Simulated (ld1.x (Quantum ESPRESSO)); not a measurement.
**Pseudopotential generation for Mn: ultrasoft, LDA (PZ)**

Task: generate the file, and judge it by its errors in other configurations, its logarithmic derivatives, its ghosts and its cutoff.

Program: ld1.x (Quantum ESPRESSO) 7.5. Reference atom: LDA (PZ), scalar-relativistic, spherical and spin-unpolarised. All values are calculated.

## Step 1: The design

The settings as typed:

```
element                 : manganese (Mn, Z = 25)
type                    : ultrasoft
frozen core             : [Ne] 3s2
valence charge          : 13
reference configuration : 3p6 3d5 4s2 4p0
partial waves           : 4s (bound): rcut 1.65, rcutus 2.25 bohr; 4s channel at 0.45 Ry: rcut 1.65, rcutus 2.25 bohr; 3p (bound): rcut 1.25, rcutus 1.35 bohr; 4p (bound, empty): rcut 1.25, rcutus 1.35 bohr; 3d (bound): rcut 1.85, rcutus 2.15 bohr; 3d channel at 0.3 Ry: rcut 1.85, rcutus 2.15 bohr
local potential         : all-electron potential smoothed inside 1.25 bohr (lloc = -1)
core correction         : Bessel-smoothed model core inside 0.65 bohr
augmentation charge     : PSQ, radius 1.05 bohr
```

The nodes and maxima of the atom's own shells, from an earlier all-electron run, set the scale for the radii.

All-electron outer shells of the reference configuration (LDA (PZ), scalar-relativistic, ld1.x):

| shell | level (eV) | outermost node (bohr) | outermost maximum (bohr) |
| --- | --- | --- | --- |
| 2p | -629.78 | – | 0.19 |
| 3s | -85.40 | 0.34 | 0.74 |
| 3p | -54.49 | 0.31 | 0.75 |
| 3d | -7.01 | – | 0.75 |
| 4s | -5.29 | 1.06 | 2.47 |
| 4p | -1.47 | 1.16 | 3.38 |

## Step 2: The generation run

The input, Mn.in:

```
 &input
   title='Mn', zed=25., rel=1, dft='PZ', iswitch=3,
   config='[Ar] 3d5 4s2 4p0',
   nld=3, rlderiv=2.45, eminld=-6.0, emaxld=5.0, deld=0.02
 /
 &inputp
   pseudotype=3, tm=.true., lloc=-1, rcloc=1.25,
   nlcc=.true., new_core_ps=.true., rcore=0.65,
   which_augfun='PSQ', rmatch_augfun=1.05,
   file_pseudopw='Mn.UPF', file_wfcaegen='ae.wfc', file_wfcncgen='nc.wfc', file_beta='beta', file_chi='chi', file_wfcusgen='us.wfc'
 /
6
4S  1  0   2.00   0.00  1.65  2.25  0.0
4S  1  0   0.00   0.45  1.65  2.25  0.0
3P  2  1   6.00   0.00  1.25  1.35  0.0
4P  3  1   0.00   0.00  1.25  1.35  0.0
3D  3  2   5.00   0.00  1.85  2.15  0.0
3D  3  2   0.00   0.30  1.85  2.15  0.0
 &test
   configts(1)='3p6 3d5 4s2 4p0'
 /
```

The run is started by

```console
$ ld1.x < Mn.in > Mn.out
```

The output, Mn.out (without the banner and most projector matrices):

```text
     Program LD1 v.7.5
     --------------------------- All-electron run ----------------------------

     Mn
     scalar relativistic calculation

     atomic number is 25.00
     dft =PZ   lsd =0 sic =0 latt =0  beta=0.20 tr2=1.0E-14
     Exchange-correlation= PZ
                           (   1   1   0   0   0   0   0)
     mesh =1187 r(mesh) = 100.09544 a.u. xmin = -7.00 dx = 0.01250
     1 Ry =  13.60569312 eV, c = 137.03599908

     n l     nl                  e(Ry)          e(Ha)          e(eV)
     1 0     1S 1( 2.00)      -471.4664      -235.7332     -6414.6273
     2 0     2S 1( 2.00)       -54.5516       -27.2758      -742.2125
     2 1     2P 1( 6.00)       -46.2877       -23.1439      -629.7768
     3 0     3S 1( 2.00)        -6.2771        -3.1385       -85.4037
     3 1     3P 1( 6.00)        -4.0047        -2.0023       -54.4860
     3 2     3D 1( 5.00)        -0.5150        -0.2575        -7.0071
     4 0     4S 1( 2.00)        -0.3888        -0.1944        -5.2896
     4 1     4P 1( 0.00)        -0.1084        -0.0542        -1.4746

     final scf error:  1.1E-15 reached in  31 iterations

     Etot =   -2312.275944 Ry,   -1156.137972 Ha,  -31460.116915 eV

     Ekin =    2336.663767 Ry,    1168.331883 Ha,   31791.930143 eV
     Encl =   -5524.260032 Ry,   -2762.130016 Ha,  -75161.386723 eV
     Eh   =     974.761691 Ry,     487.380845 Ha,   13262.308435 eV
     Exc  =     -99.441370 Ry,     -49.720685 Ha,   -1352.968769 eV

     normalization and overlap integrals

     s(1S/1S) =  1.000000  <r> =   0.0610  <r2> =    0.0050  r(max) =   0.0400
     s(2S/2S) =  1.000000  <r> =   0.2801  <r2> =    0.0927  r(max) =   0.2331
     s(2P/2P) =  1.000000  <r> =   0.2474  <r2> =    0.0753  r(max) =   0.1885
     s(3S/3S) =  1.000000  <r> =   0.8532  <r2> =    0.8413  r(max) =   0.7361
     s(3P/3P) =  1.000000  <r> =   0.9054  <r2> =    0.9685  r(max) =   0.7547
     s(3D/3D) =  1.000000  <r> =   1.2227  <r2> =    2.0248  r(max) =   0.7547
     s(4S/4S) =  1.000000  <r> =   3.0681  <r2> =   10.9382  r(max) =   2.4747
     s(4P/4P) =  1.000000  <r> =   4.4023  <r2> =   23.1554  r(max) =   3.3825

     ------------------------ End of All-electron run ------------------------

     --------------------- Generating US pseudopotential ---------------------

      Generating local potential from pseudized AE potential:
      Matching radius rcloc =   1.2500

      Local pseudo, rcloc= 1.260 Estimated cut-off energy=    15.58 Ry

      Computing core charge for nlcc:

       r > 0.66 : true rho core
      Core charge pseudized with two Bessel functions
      Integrated core pseudo-charge :   3.21
      Wfc-us  4S rcutus= 2.239  Estimated cut-off energy=     8.56 Ry
      Wfc-us  4S rcutus= 2.239  Estimated cut-off energy=     9.76 Ry
      Wfc-us  3P rcutus= 1.358  Estimated cut-off energy=    44.98 Ry
      Wfc-us  4P rcutus= 1.358  Estimated cut-off energy=    81.12 Ry
      Wfc-us  3D rcutus= 2.130  Estimated cut-off energy=    25.92 Ry
      Wfc-us  3D rcutus= 2.130  Estimated cut-off energy=    45.79 Ry

     Q pseudized with Bessel functions
     Expected ecutrho=     363.7648 due to l1=  2   l2=  2

     ------------------- End of pseudopotential generation -------------------

     [... the all-electron block is printed once more ...]


     Computing logarithmic derivative in   2.45934
     Computing logarithmic derivative in   2.45934
     Computing the partial wave expansion
     R is outside the sphere for l=    0 j= 0.00
     R is outside the sphere for l=    0 j= 0.00
     R is outside the sphere for l=    1 j= 0.00
     R is outside the sphere for l=    1 j= 0.00
     R is outside the sphere for l=    2 j= 0.00
     R is outside the sphere for l=    2 j= 0.00

     ---------------------- Testing the pseudopotential ----------------------

     Mn
     scalar relativistic calculation

     atomic number is 25.00   valence charge is 13.00
     dft =PZ   lsd =0 sic =0 latt =0  beta=0.20 tr2=1.0E-14
     mesh =1187 r(mesh) = 100.09544 xmin = -7.00 dx = 0.01250

     n l     nl             e AE (Ry)        e PS (Ry)    De AE-PS (Ry)
     2 1     3P   1( 6.00)       -4.00465       -4.00465        0.00000
     3 2     3D   1( 5.00)       -0.51502       -0.51502        0.00000
     1 0     4S   1( 2.00)       -0.38878       -0.38878        0.00000
     3 1     4P   1( 0.00)       -0.10838       -0.10838       -0.00000

     eps = 5.3E-16  iter =  6

     Etot =   -2312.275944 Ry,   -1156.137972 Ha,  -31460.116915 eV
     Etotps =  -153.380476 Ry,     -76.690238 Ha,   -2086.847684 eV

     Ekin =      40.639397 Ry,      20.319698 Ha,     552.927163 eV
     Encl =    -328.285752 Ry,    -164.142876 Ha,   -4466.555205 eV
     Ehrt =     125.176936 Ry,      62.588468 Ha,    1703.118982 eV
     Ecxc =     -25.658310 Ry,     -12.829155 Ha,    -349.099092 eV
     (Ecc =      -4.753164 Ry,      -2.376582 Ha,     -64.670097 eV)
     Epseu=      34.747254 Ry,      17.373627 Ha,     472.760468 eV

     ---------------------- End of pseudopotential test ----------------------
```

Run time: 2.2 s. Hardware: 1 thread, shared host. (Generation and the later configuration tests together.)

All-electron and pseudo partial waves u(r) = r·R(r), from the program's wave files:

```tsv
r (bohr)	3d AE	3d PS
0.113	0.0776	0.0011
0.225	0.2990	0.0088
0.338	0.5365	0.0285
0.450	0.7157	0.0633
0.563	0.8267	0.1146
0.675	0.8776	0.1794
0.788	0.8858	0.2544
0.900	0.8663	0.3322
1.013	0.8298	0.4069
1.125	0.7847	0.4707
1.238	0.7351	0.5192
1.350	0.6850	0.5485
1.463	0.6352	0.5583
1.575	0.5878	0.5502
1.688	0.5426	0.5279
1.800	0.5005	0.4965
1.913	0.4610	0.4605
2.025	0.4248	0.4248
2.138	0.3910	0.3910
2.250	0.3600	0.3600
2.363	0.3313	0.3313
2.475	0.3051	0.3051
2.588	0.2808	0.2808
2.700	0.2586	0.2586
2.813	0.2380	0.2380
2.925	0.2192	0.2192
```

## Step 3: Configuration tests

The input, Mn.test.in:

```
 &input
   title='Mn', zed=25., rel=1, dft='PZ', iswitch=2,
   config='[Ar] 3d5 4s2 4p0'
 /
 &test
   file_pseudo='Mn.UPF', nconf=10,
   configts(1)='3p6 3d5 4s2 4p0',
   configts(2)='3p6 3d5 4s1 4p0',
   configts(3)='3p6 3d5 4s0 4p0',
   configts(4)='3p6 3d4 4s0 4p0',
   configts(5)='3p6 3d5 4s1.5 4p0',
   configts(6)='3p5 3d5 4s2 4p0',
   configts(7)='3p6 3d5 4s0 4p1',
   configts(8)='3p6 3d6 4s0 4p0',
   configts(9)='3p6 3d5 4s2 4p0', lsdts(9)=1,
   configts(10)='3p6 3d5 4s1 4p0', lsdts(10)=1
 /
```

The run is started by

```console
$ ld1.x < Mn.test.in > Mn.test.out
```

Mn.test.out, the pseudopotential blocks:

```text
     ---------------------- Testing the pseudopotential ----------------------

     Mn
     scalar relativistic calculation

     atomic number is 25.00   valence charge is 13.00
     dft =PZ   lsd =0 sic =0 latt =0  beta=0.20 tr2=1.0E-14
     mesh =1187 r(mesh) = 100.09544 xmin = -7.00 dx = 0.01250

     n l     nl             e AE (Ry)        e PS (Ry)    De AE-PS (Ry)
     2 1     3P   1( 6.00)       -4.00465       -4.00465        0.00000
     3 2     3D   1( 5.00)       -0.51502       -0.51502        0.00000
     1 0     4S   1( 2.00)       -0.38878       -0.38878        0.00000
     3 1     4P   1( 0.00)       -0.10838       -0.10838       -0.00000

     eps = 5.2E-16  iter =  6

     Etot =   -2312.275944 Ry,   -1156.137972 Ha,  -31460.116915 eV
     Etotps =  -153.380476 Ry,     -76.690238 Ha,   -2086.847684 eV

     Ekin =      40.639397 Ry,      20.319698 Ha,     552.927163 eV
     Encl =    -328.285752 Ry,    -164.142876 Ha,   -4466.555205 eV
     Ehrt =     125.176936 Ry,      62.588468 Ha,    1703.118982 eV
     Ecxc =     -25.658310 Ry,     -12.829155 Ha,    -349.099092 eV
     (Ecc =      -4.753164 Ry,      -2.376582 Ha,     -64.670097 eV)
     Epseu=      34.747254 Ry,      17.373627 Ha,     472.760468 eV

     ---------------------- End of pseudopotential test ----------------------

     ---------------------- Testing the pseudopotential ----------------------

     Mn
     [...]
     n l     nl             e AE (Ry)        e PS (Ry)    De AE-PS (Ry)
     2 1     3P   1( 6.00)       -4.61552       -4.61586        0.00034
     3 2     3D   1( 5.00)       -1.11813       -1.12041        0.00228
     1 0     4S   1( 1.00)       -0.89453       -0.90006        0.00552  !
     3 1     4P   1( 0.00)       -0.54353       -0.54288       -0.00065

     eps = 4.5E-15  iter = 16

     Etot =   -2311.639903 Ry,   -1155.819951 Ha,  -31451.463127 eV
     Etotps =  -152.744738 Ry,     -76.372369 Ha,   -2078.198035 eV
     dEtot_ae =       0.636042 Ry
     dEtot_ps =       0.635738 Ry,   Delta E=       0.000304 Ry

     [...]
     ---------------------- End of pseudopotential test ----------------------

     ---------------------- Testing the pseudopotential ----------------------

     Mn
     [...]
     n l     nl             e AE (Ry)        e PS (Ry)    De AE-PS (Ry)
     2 1     3P   1( 6.00)       -5.32127       -5.33008        0.00882  !
     3 2     3D   1( 5.00)       -1.80947       -1.82615        0.01668  !
     1 0     4S   1( 0.00)       -1.43943       -1.47500        0.03557  !
     3 1     4P   1( 0.00)       -1.02222       -1.02212       -0.00011

     eps = 7.0E-15  iter =  7

     Etot =   -2310.472970 Ry,   -1155.236485 Ha,  -31435.586200 eV
     Etotps =  -151.561446 Ry,     -75.780723 Ha,   -2062.098517 eV
     dEtot_ae =       1.802974 Ry
     dEtot_ps =       1.819030 Ry,   Delta E=      -0.016056 Ry

     [...]
     ---------------------- End of pseudopotential test ----------------------
```

7 tests gave no usable energy difference (3p6 3d4 4s0 4p0; 3p6 3d5 4s1.5 4p0; 3p5 3d5 4s2 4p0; 3p6 3d5 4s0 4p1; others); the test run stopped with "negative rho".

The tests as a table, with energies relative to 3p6 3d5 4s2 4p0.

```csv
valence configuration,charge,ΔE all-electron (eV),error AE − PS (meV)
3p6 3d5 4s1 4p0,+1,8.654,+4.1
3p6 3d5 4s0 4p0,+2,24.531,-218
```

## Step 4: Does it scatter like the atom?

Taken from the files of the generation run. The phase is arctan(r·u′/u) with u = r·R, unwrapped, with energies in Ry. A pole is an energy at which the radial function vanishes at the test radius. The pseudo phase is shifted by a multiple of π to meet the all-electron one at the reference energy. Levels narrower than the energy grid can be missing from the poles. Where the grid stepped over a known ghost or core level, its pole and its step of π were put in at the level's energy. The last column is the largest difference on the grid between −1 and +1 Ry.

| channel | radius (bohr) | reference (Ry) | poles AE | poles PS | window around the reference with phases within 0.05 rad (Ry) | largest difference near zero (rad) |
| --- | --- | --- | --- | --- | --- | --- |
| s | 2.46 | -0.39 | 2.17 | -5.99, 2.17 | -6.0 to 4.8 | 0.000 |
| p | 2.46 | -0.11 | -3.97, 3.21 | -3.97, 3.11 | below 4.8 | 0.002 |
| d | 2.46 | -0.52 | -0.32, 4.89 | -0.32, 3.20 | below 1.4 | 0.003 |

Phases (rad) along the scan:

```tsv
E (Ry)	d AE	d PS	p AE	p PS
-6.00	1.406	1.405	1.393	1.393
-5.48	1.399	1.397	1.381	1.381
-4.96	1.390	1.388	1.366	1.366
-4.44	1.380	1.378	1.336	1.336
-3.92	1.368	1.366	-1.670	-1.670
-3.40	1.353	1.350	-1.783	-1.783
-2.88	1.333	1.331	-1.815	-1.815
-2.36	1.307	1.305	-1.849	-1.849
-1.84	1.267	1.265	-1.892	-1.892
-1.32	1.190	1.187	-1.957	-1.957
-0.80	0.834	0.832	-2.066	-2.066
-0.28	-1.606	-1.607	-2.289	-2.289
0.24	-1.842	-1.842	-2.868	-2.868
0.76	-1.996	-1.998	-3.835	-3.838
1.28	-2.253	-2.287	-4.316	-4.319
1.80	-2.914	-3.226	-4.510	-4.513
2.32	-3.901	-4.270	-4.611	-4.616
2.84	-4.334	-4.596	-4.676	-4.684
3.36	-4.511	-4.756	-4.725	-4.736
3.88	-4.605	-4.889	-4.767	-4.785
4.40	-4.668	-5.059	-4.807	-4.838
4.92	-4.715	-5.388	-4.851	-4.914
```

## Step 5: Cutoff and ghost test in a Bessel basis

This step uses the generator's waves and projectors in a separate script. Basis: spherical Bessel functions vanishing at 20 bohr, q² up to the cutoff; potential fixed at the reference.

All-electron valence levels (Ry): 4s -0.3888, 3p -4.0046, 4p -0.1084, 3d -0.5150. The lowest levels of each channel (Ry) by cutoff; the last column sums, over occupied levels, occupation times the distance from the level at 400 Ry. A positive value at high cutoff is not a bound level.

```tsv
cutoff (Ry)	s #1	s #2	p #1	p #2	d #1	Σ f·Δε (mRy)
8	-0.3886	0.0061	-2.4312	-0.0405	-0.3612	10210.5
12	-1.6147	-0.3886	-3.2342	-0.0635	-0.4790	4803.5
18	-4.1087	-0.3888	-3.7526	-0.0821	-0.5116	1529.7
25	-5.1557	-0.3888	-3.9383	-0.0921	-0.5147	399.6
35	-5.7743	-0.3888	-3.9965	-0.0993	-0.5149	49.8
40	-5.8830	-0.3888	-4.0014	-0.1014	-0.5150	20.1
45	-5.9237	-0.3888	-4.0037	-0.1042	-0.5150	6.2
50	-5.9585	-0.3888	-4.0039	-0.1058	-0.5150	5.0
60	-5.9784	-0.3888	-4.0040	-0.1077	-0.5150	4.2
80	-5.9857	-0.3888	-4.0046	-0.1083	-0.5150	0.6
100	-5.9863	-0.3888	-4.0046	-0.1084	-0.5150	0.4
400	-5.9864	-0.3888	-4.0047	-0.1084	-0.5150	0.0
```

The sum stays within 10 mRy from 45 Ry and within 1 mRy from 80 Ry. The sum leaves out empty levels, which can need more. Ghost test: ghost state, bound below the all-electron valence or empty levels of the same l: s at -81.4 eV.

## Step 6: What came out

| quantity | value |
| --- | --- |
| cutoffs for 10 and 1 mRy, occupied levels | 45 Ry and 80 Ry |
| bound ghosts | s at -81.45 eV |
| largest test error (AE − PS) | -218 meV, for 3p6 3d5 4s0 4p0 (7 tests unsolved) |
| largest phase difference near zero energy, channels read | 0.003 rad |
| lowest eigenvalue of the overlap (Bessel basis) | 0.132 (d) |
| density cutoff estimated by the generator | 364 Ry |

A bound ghost (s) makes it unfit for use: electrons can fall into a state that the atom doesn't have. Close by lies the frozen 3s level (-85.4 eV). By total energies transferability is poor: the largest error is 218 meV on 24.5 eV, for 3p6 3d5 4s0 4p0. The test run broke off, so later configurations gave nothing; the verdict rests on few tests. By its cutoff, 45 Ry for the looser tolerance, it is of middling hardness. The slowest occupied level is 3p: taken alone it needs 50 Ry to come within 1 mRy, against 25 Ry for 3d. Near zero energy the phases of the channels with partial waves agree within 0.003 rad. These are tests on the free atom; a crystal test is still owed.
